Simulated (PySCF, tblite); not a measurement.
# C₄H₉GaOS: geometry, infrared bands and NMR shifts

What infrared bands and NMR shifts should C₄H₉GaOS (`C[CH2][Ga]1[O]CC[S]1`) show?

The runs use tblite 0.8.0 and PySCF 2.14.0, with density-fitted response routines of our own; the level of theory stands in each step. All values are computed, except where a source is named. Atoms count from 0, in the outputs and in this text.

## (1) The starting structure

16 atoms, charge 0, multiplicity 1; geometry from: force field or distance geometry start.

Bonds of the start (Å): C0–C1 1.49, C1–Ga2 2.09, Ga2–O3 2.05, O3–C4 1.38, C4–C5 1.52, C5–S6 1.82, S6–Ga2 2.49, C0–H7 1.11, C0–H8 1.11, C0–H9 1.12, C1–H10 1.11, C1–H11 1.09, C4–H12 1.11, C4–H13 1.10, C5–H14 1.10, C5–H15 1.10.

## (2) Optimising the geometry with GFN2-xTB

What the job is given:

```
{"job": {"kind": "relax", "xc": "GFN2-xTB", "basis": "xTB"}, "charge": 0, "multiplicity": 1}
C     -2.792000    -0.119900     0.407900
C     -1.650600    -0.445100    -0.496800
Ga    -0.171500     1.026200    -0.683700
O      0.835800     0.758500     1.079000
C      2.128800     0.746700     0.608900
C      2.252900    -0.535500    -0.200100
S      1.800900     0.060600    -1.855700
H     -3.765200    -0.038500    -0.110500
H     -2.594900     0.881600     0.843400
H     -2.952600    -0.865200     1.229300
H     -1.079000    -1.338500    -0.186100
H     -1.865100    -0.389100    -1.559300
H      2.211000     1.602300    -0.100100
H      2.912700     0.838300     1.368800
H      3.260600    -0.966100    -0.157800
H      1.460700    -1.207400     0.160400
```

Launch:

```bash
> OMP_NUM_THREADS=1 python probes_run.py task.json out
```

This one command runs all jobs of the session in turn.

Standard output:

```text
step      E/eV     max force
  0    -588.60183    2.116
  1    -588.78952    1.883
  2    -589.16529    1.781
  3    -589.30749    1.381
  4    -589.45870    1.408
  5    -589.55951    1.117
  6    -589.64338    0.932
  7    -589.70454    0.714
  8    -589.76644    0.792
  9    -589.81855    0.738
 10    -589.88183    0.723
 11    -589.94491    0.621
 12    -589.99225    0.484
 13    -590.02694    0.402
 14    -590.05438    0.371
 15    -590.07452    0.336
 16    -590.08825    0.351
 17    -590.09744    0.220
 18    -590.10619    0.239
 19    -590.11604    0.220
 20    -590.12493    0.313
 21    -590.13246    0.259
 22    -590.13986    0.254
 23    -590.14806    0.302
 24    -590.15781    0.346
 25    -590.16798    0.350
 26    -590.17636    0.248
 27    -590.18454    0.250
 28    -590.19429    0.313
 29    -590.20546    0.394
 30    -590.21645    0.298
 31    -590.22778    0.318
 32    -590.24180    0.333
 33    -590.26163    0.591
 34    -590.28607    0.747
 35    -590.31280    0.578
 36    -590.33476    0.403
 37    -590.35043    0.550
 38    -590.36976    0.568
 39    -590.39246    0.523
 40    -590.42067    0.252
 41    -590.43036    0.245
 42    -590.44301    0.317
 43    -590.45592    0.345
 44    -590.46904    0.325
 45    -590.48028    0.249
 46    -590.48840    0.243
 47    -590.49662    0.251
 48    -590.50659    0.228
 49    -590.52696    0.304
 50    -590.53307    0.231
 51    -590.53917    0.144
 52    -590.54193    0.103
 53    -590.54442    0.108
 54    -590.54657    0.106
 55    -590.54875    0.109
 56    -590.55070    0.093
 57    -590.55216    0.086
 58    -590.55364    0.081
 59    -590.55484    0.076
 60    -590.55582    0.065
 61    -590.55649    0.056
 62    -590.55698    0.050
 63    -590.55750    0.070
 64    -590.55822    0.072
 65    -590.55920    0.076
 66    -590.56031    0.089
 67    -590.56130    0.077
 68    -590.56211    0.066
 69    -590.56283    0.072
 70    -590.56348    0.068
 71    -590.56402    0.057
 72    -590.56443    0.054
 73    -590.56478    0.048
 74    -590.56508    0.043
 75    -590.56536    0.043
 76    -590.56562    0.043
 77    -590.56590    0.050
 78    -590.56626    0.052
 79    -590.56678    0.061
 80    -590.56746    0.076
 81    -590.56828    0.085
 82    -590.56925    0.081
 83    -590.57037    0.073
 84    -590.57151    0.071
 85    -590.57248    0.064
 86    -590.57320    0.058
 87    -590.57375    0.058
 88    -590.57411    0.085
 89    -590.57465    0.059
 90    -590.57502    0.030
 91    -590.57517    0.022
 92    -590.57524    0.018
 93    -590.57529    0.015
 94    -590.57534    0.017
 95    -590.57537    0.012
 96    -590.57540    0.010
 97    -590.57541    0.009
```

Step by step: (not every step is listed)

| step | energy from step 0 (eV) | largest force (eV/Å) |
| --- | --- | --- |
| 0 | 0.0000 | 2.1162 |
| 1 | -0.1877 | 1.8830 |
| 2 | -0.5635 | 1.7808 |
| 3 | -0.7057 | 1.3813 |
| 4 | -0.8569 | 1.4080 |
| 5 | -0.9577 | 1.1174 |
| 6 | -1.0416 | 0.9324 |
| 7 | -1.1027 | 0.7140 |
| 8 | -1.1646 | 0.7925 |
| 16 | -1.4864 | 0.3508 |
| 24 | -1.5560 | 0.3456 |
| 32 | -1.6400 | 0.3327 |
| 40 | -1.8188 | 0.2518 |
| 48 | -1.9048 | 0.2279 |
| 56 | -1.9489 | 0.0929 |
| 64 | -1.9564 | 0.0724 |
| 72 | -1.9626 | 0.0541 |
| 80 | -1.9656 | 0.0760 |
| 88 | -1.9723 | 0.0851 |
| 92 | -1.9734 | 0.0182 |
| 93 | -1.9735 | 0.0149 |
| 94 | -1.9735 | 0.0166 |
| 95 | -1.9735 | 0.0122 |
| 96 | -1.9736 | 0.0099 |
| 97 | -1.9736 | 0.0088 |

Close pairs (by a distance rule), those that changed most:

| bond | before (Å) | after (Å) | change (Å) |
| --- | --- | --- | --- |
| Ga2–O3 | 2.048 | 1.808 | -0.240 |
| Ga2–S6 | 2.489 | 2.273 | -0.216 |
| C0–H9 | 1.121 | 1.090 | -0.031 |
| C0–C1 | 1.492 | 1.522 | +0.030 |
| C1–Ga2 | 2.095 | 2.069 | -0.026 |
| O3–C4 | 1.376 | 1.401 | +0.026 |
| C0–H8 | 1.110 | 1.089 | -0.020 |
| C5–S6 | 1.817 | 1.837 | +0.020 |

The end geometry stands in the next job.

## (3) Harmonic vibrations with GFN2-xTB

What the job is given:

```
{"job": {"kind": "ir", "xc": "GFN2-xTB", "basis": "xTB"}, "charge": 0, "multiplicity": 1}
C     -2.783732     0.070969     0.495985
C     -2.138298    -0.475887    -0.769821
Ga    -0.083154    -0.255174    -0.689242
O      0.665953     0.527556     0.757937
C      2.049680     0.738858     0.689224
C      2.769143    -0.308195    -0.176846
S      1.889614    -0.611358    -1.760394
H     -3.865097    -0.065708     0.458337
H     -2.572365     1.133544     0.609034
H     -2.400095    -0.441415     1.377638
H     -2.354620    -1.540125    -0.899682
H     -2.498264     0.048593    -1.659235
H      2.253435     1.741173     0.290282
H      2.462196     0.676816     1.704791
H      3.770726     0.030114    -0.433253
H      2.827276    -1.260817     0.352883
```

Standard output:

```text
mode    cm-1     km/mol
  1      19.7      0.10
  2      59.9      0.16
  3      70.6      0.48
  4     141.9     16.83
  5     184.8      4.94
  6     198.6      1.43
  7     211.7      9.35
  8     255.1     26.74
  9     343.0     27.95
 10     413.7     18.52
 11     475.0     48.68
 12     523.1     48.86
 13     639.5     37.28
 14     672.4      0.62
 15     841.6      4.75
 16     919.5      0.84
 17     945.8      9.54
 18     974.9     12.24
 19    1011.6      2.09
 20    1049.4      1.00
 21    1056.1     63.01
 22    1152.1     21.25
 23    1177.1     66.88
 24    1192.4      1.09
 25    1204.0      2.60
 26    1251.6     11.96
 27    1320.3      4.10
 28    1400.4      5.23
 29    1435.0      0.95
 30    1436.2      1.45
 31    1475.9      5.47
 32    1476.6      2.52
 33    1480.5      3.26
 34    2878.2     45.84
 35    2897.1     51.99
 36    2921.6     23.46
 37    2928.9     27.86
 38    2957.5     17.03
 39    2993.6     56.65
 40    3009.0     18.93
 41    3012.2     14.26
 42    3015.1      9.20
```

The strongest bands and the atoms that carry them (share of the mass-weighted mode):

| cm⁻¹ | km/mol | atoms |
| --- | --- | --- |
| 475 | 48.7 | C1 37 %, Ga2 25 % |
| 523 | 48.9 | O3 46 %, C4 13 %, C5 11 % |
| 640 | 37.3 | H10 36 %, H11 36 %, C1 16 % |
| 1056 | 63.0 | C4 50 %, O3 28 %, C5 12 % |
| 1177 | 66.9 | H11 26 %, H10 25 %, C1 20 %, H7 11 % |
| 2878 | 45.8 | H12 61 %, H13 29 % |
| 2897 | 52.0 | H13 64 %, H12 32 % |
| 2994 | 56.6 | H7 92 % |

## (4) NMR shieldings: PBE0/pcSseg-1

Same as in step 3 but for these lines:

```diff
@@ -1,2 +1,2 @@
-{"job": {"kind": "ir", "xc": "GFN2-xTB", "basis": "xTB"}, "charge": 0, "multiplicity": 1}
+{"job": {"kind": "nmr", "xc": "PBE0", "basis": "pcSseg-1"}, "charge": 0, "multiplicity": 1}
 C     -2.783732     0.070969     0.495985
```

Level: GIAO PBE0/pcSseg-1 NMR shielding, non-relativistic, gas phase.

Standard output:

```text
coarse grid: 61880 points
cycle   1  E = -2555.0658614684  dE =  9.972e-02  |g| = 1.235e+00  |ddm| = 3.704e+00
cycle   2  E = -2554.5216270463  dE =  5.442e-01  |g| = 2.083e+00  |ddm| = 2.173e+00
cycle   3  E = -2555.2242631880  dE = -7.026e-01  |g| = 4.174e-01  |ddm| = 1.731e+00
cycle   4  E = -2555.2572364194  dE = -3.297e-02  |g| = 1.084e-01  |ddm| = 3.933e-01
cycle   5  E = -2555.2589305765  dE = -1.694e-03  |g| = 2.443e-02  |ddm| = 1.124e-01
cycle   6  E = -2555.2590667129  dE = -1.361e-04  |g| = 6.675e-03  |ddm| = 3.528e-02
cycle   7  E = -2555.2590767251  dE = -1.001e-05  |g| = 1.837e-03  |ddm| = 7.016e-03
cycle   8  E = -2555.2590775655  dE = -8.404e-07  |g| = 5.429e-04  |ddm| = 1.987e-03
final grid: 129424 points
cycle   9  E = -2555.2590768669  dE =  1.043e-08  |g| = 7.329e-04  |ddm| = 1.668e-03
cycle  10  E = -2555.2590767290  dE =  1.379e-07  |g| = 1.027e-03  |ddm| = 1.549e-03
cycle  11  E = -2555.2590770049  dE = -2.759e-07  |g| = 5.428e-05  |ddm| = 9.248e-04
cycle  12  E = -2555.2590770054  dE = -5.020e-10  |g| = 1.433e-05  |ddm| = 4.918e-05
converged SCF energy = -2555.2590770054

GIAO shielding tensors (ppm)
atom      isotropic    diamagn.    paramagn.     s11        s22        s33       span
  0 C      173.976     246.609     -72.633    164.620    170.549    186.758     22.139
  1 C      165.334     253.349     -88.015    152.639    158.850    184.514     31.874
  2 Ga    1321.533    2641.011   -1319.479   1123.565   1207.929   1633.103    509.538
  3 O      211.166     403.715    -192.549     40.345    265.695    327.460    287.115
  4 C      118.128     238.547    -120.419     93.061    108.365    152.958     59.897
  5 C      145.232     252.889    -107.656    107.292    158.846    169.559     62.267
  6 S      605.653    1058.049    -452.395    462.582    640.812    713.567    250.985
  7 H       30.205      26.842       3.362     24.741     27.435     38.439     13.698
  8 H       30.049      30.422      -0.373     25.047     29.345     35.754     10.707
  9 H       30.089      30.655      -0.566     25.013     29.529     35.726     10.713
 10 H       29.969      30.486      -0.516     24.786     28.880     36.242     11.456
 11 H       30.000      30.259      -0.259     24.975     28.784     36.240     11.265
 12 H       28.051      28.661      -0.610     22.018     26.238     35.898     13.879
 13 H       27.216      27.892      -0.676     21.947     26.317     33.383     11.436
 14 H       28.687      28.866      -0.179     22.639     26.761     36.660     14.022
 15 H       28.581      30.800      -2.219     22.321     26.093     37.329     15.008
```

It took 40 s on 1 thread of Arm Neoverse V2, shared host; peak memory 0.84 GiB.

The references, computed at this level on geometries of the same kind, shield at (ppm): ¹H TMS 31.72, ¹³C TMS 186.9, ¹⁷O H2O 336.1, ³³S CS2 504. Their shielding less the atom's gives the shift. The references are single molecules in the gas phase, so shifts against H2O, NH3, PH3, H3PO4 or CFCl3 are not on the usual liquid scales and can be off by tens of ppm. Atoms listed in one row are averaged.

| atoms | environment | σ (ppm) | δ (ppm) |
| --- | --- | --- | --- |
| C4 | sp3 CH2 bonded to O | 118.1 | 68.8 |
| C5 | sp3 CH2 bonded to S | 145.2 | 41.7 |
| C1 | sp3 CH2 bonded to Ga | 165.3 | 21.6 |
| C0 | methyl carbon | 174.0 | 12.9 |
| H12, H13 | hydrogen on an sp3 CH2 bonded to O | 27.63 | 4.08 |
| H14, H15 | hydrogen on an sp3 CH2 bonded to S | 28.63 | 3.08 |
| H10, H11 | hydrogen on an sp3 CH2 bonded to Ga | 29.98 | 1.73 |
| H7, H8, H9 | hydrogen on a methyl carbon | 30.11 | 1.60 |
| Ga2 | Ga bonded to C, O, S, in a 5-membered ring | 1322 | – |
| O3 | oxygen bonded to C, Ga, in a 5-membered ring | 211.2 | 124.9 |
| S6 | sulfur bonded to C, Ga, in a 5-membered ring | 606 | -102 |

Charges from the same density, by scheme (e):

| atoms | Mulliken | IAO | Hirshfeld | ESP fit |
| --- | --- | --- | --- | --- |
| C0 | -0.27 | -0.40 | -0.12 | -0.04 |
| C1 | -0.60 | -0.49 | -0.15 | 0.00 |
| Ga2 | 0.91 | 0.76 | 0.48 | 0.61 |
| O3 | -0.71 | -0.61 | -0.30 | -0.48 |
| C4 | 0.13 | -0.04 | -0.02 | 0.02 |
| C5 | -0.36 | -0.34 | -0.08 | 0.04 |
| S6 | -0.31 | -0.19 | -0.17 | -0.43 |

Mayer bond orders: C0–C1 1.03, C1–Ga2 0.88, Ga2–O3 0.82, O3–C4 0.94, C4–C5 1.00, C5–S6 0.98, S6–Ga2 0.95.

Ring of atoms Ga2, O3, C4, C5, S6: NICS(0) -8.0, NICS(1) -4.2, NICS(1)zz -3.3 ppm (means of both faces).

Orbitals, density, ELF and potential are computed afterwards from the orbital file.

Frontier orbitals at PBE0/pcSseg-1, with the share of their density that lies nearest to each atom:

| orbital | energy (eV) | lies on |
| --- | --- | --- |
| HOMO | -6.70 | S6 72 %; O3 9 % |
| LUMO | -0.63 | Ga2 56 %; S6 10 %; O3 9 % |

ELF in a plane through or near 8 of the atoms.

Ten even steps from '0' (0.00) to '9' (1.00):
```
0000000000000000000000000000
0000000000000000000000000000
0000000000000000000000000000
0000000010000000000000000000
0000001574000000000000000000
0000004897004420001210000000
0000003898348850025632430000
0000001582576850026757994000
0000000253582740025239997000
0000474587458621126249997000
0004999637101352676853651000
0004999727321654766430000000
0002898578661452762641000000
0000131262176112546641000000
0000000473277321112210000000
0000001589885200000000000000
0000001479873100000000000000
0000000256641000000000000000
0000000001100000000000000000
0000000000000000000000000000
```
The map spans 12.9 Å across and 9.1 Å up, centred on the molecule. Atoms in the plane (x, y in Å): C0 (2.8, 0.6), C1 (2.2, -0.8), Ga2 (0.1, -0.7), O3 (-0.7, 0.9), C4 (-2.1, 0.8), C5 (-2.7, -0.5), H7 (3.8, 0.5), H14 (-3.8, -0.6).

log10 of the density (e/Å³) in the same plane.

Ten even steps from '0' (-4.0) to '9' (2.0):
```
0000000000000000000000000000
0000000000000000000000000000
0000000111100000000000000000
0000001222211100011111000000
0000012344333321122322110000
0000023455444432234433221000
0000124566666654345554432100
0001224567678754456666543100
0001234568778754456776643200
0012345666667655556766643200
0013456776556786666665432100
0013466776556997669654321000
0013456666666787667654321000
0012344566766665556654210000
0001224567765544444443210000
0000123456665433333332100000
0000013445554332222221000000
0000012344443221111100000000
0000001223322100000000000000
0000000011111000000000000000
```
The map spans 12.9 Å across and 9.1 Å up, centred on the molecule. Atoms in the plane (x, y in Å): C0 (2.8, 0.6), C1 (2.2, -0.8), Ga2 (0.1, -0.7), O3 (-0.7, 0.9), C4 (-2.1, 0.8), C5 (-2.7, -0.5), H7 (3.8, 0.5), H14 (-3.8, -0.6).

On the surface of density 0.002 e/bohr³ the electrostatic potential runs from -1.53 V near O3 to 1.86 V near Ga2.

## (5) What came out

| quantity | value |
| --- | --- |
| strongest single infrared mode (GFN2-xTB) | 1177 cm⁻¹, 67 km/mol |
| zero-point energy (GFN2-xTB) | 76.7 kcal/mol |
| ¹³C shifts against TMS (PBE0/pcSseg-1) | 68.8, 41.7, 21.6, 12.9 ppm |
| ¹H shifts against TMS (PBE0/pcSseg-1, means over atoms taken as alike) | 4.08, 3.08, 1.73, 1.60 ppm |
| ¹⁷O shifts against H2O (PBE0/pcSseg-1) | 124.9 ppm |
| ³³S shifts against CS2 (PBE0/pcSseg-1) | -102 ppm |
| shieldings of Ga (PBE0/pcSseg-1) | Ga2 1321.5 ppm |
| surface potential, least and greatest | -1.53 V and 1.86 V |

Over 97 steps the energy fell by 1.974 eV; of the close pairs, Ga2–O3 changed most, 2.048 to 1.808 Å. All 42 modes are real, so the xTB geometry is a minimum. The strongest single mode, at 1177 cm⁻¹, is spread over several atoms, H11, H10, C1, H7 among them. Unscaled tight-binding wavenumbers are off by several per cent, some by more. Its intensities can rank the bands wrongly. C4 (sp3 CH2 bonded to O) lies farthest downfield among carbon, at 68.8 ppm; pulled downfield by the heteroatom. H12, H13 (mean) (hydrogen on an sp3 CH2 bonded to O) lies farthest downfield among hydrogen, at 4.08 ppm; its carbon carries O, hence the downfield position. At PBE0/pcSseg-1: The largest span, 510 ppm, is at Ga2, where the paramagnetic term is -1319 ppm. By nearest atom (PBE0/pcSseg-1), the HOMO sits on S6 72 %; O3 9 % and the LUMO on Ga2 56 %; S6 10 %. Spin-orbit coupling is left out, which matters for shieldings and couplings at and beside the heavy atoms.
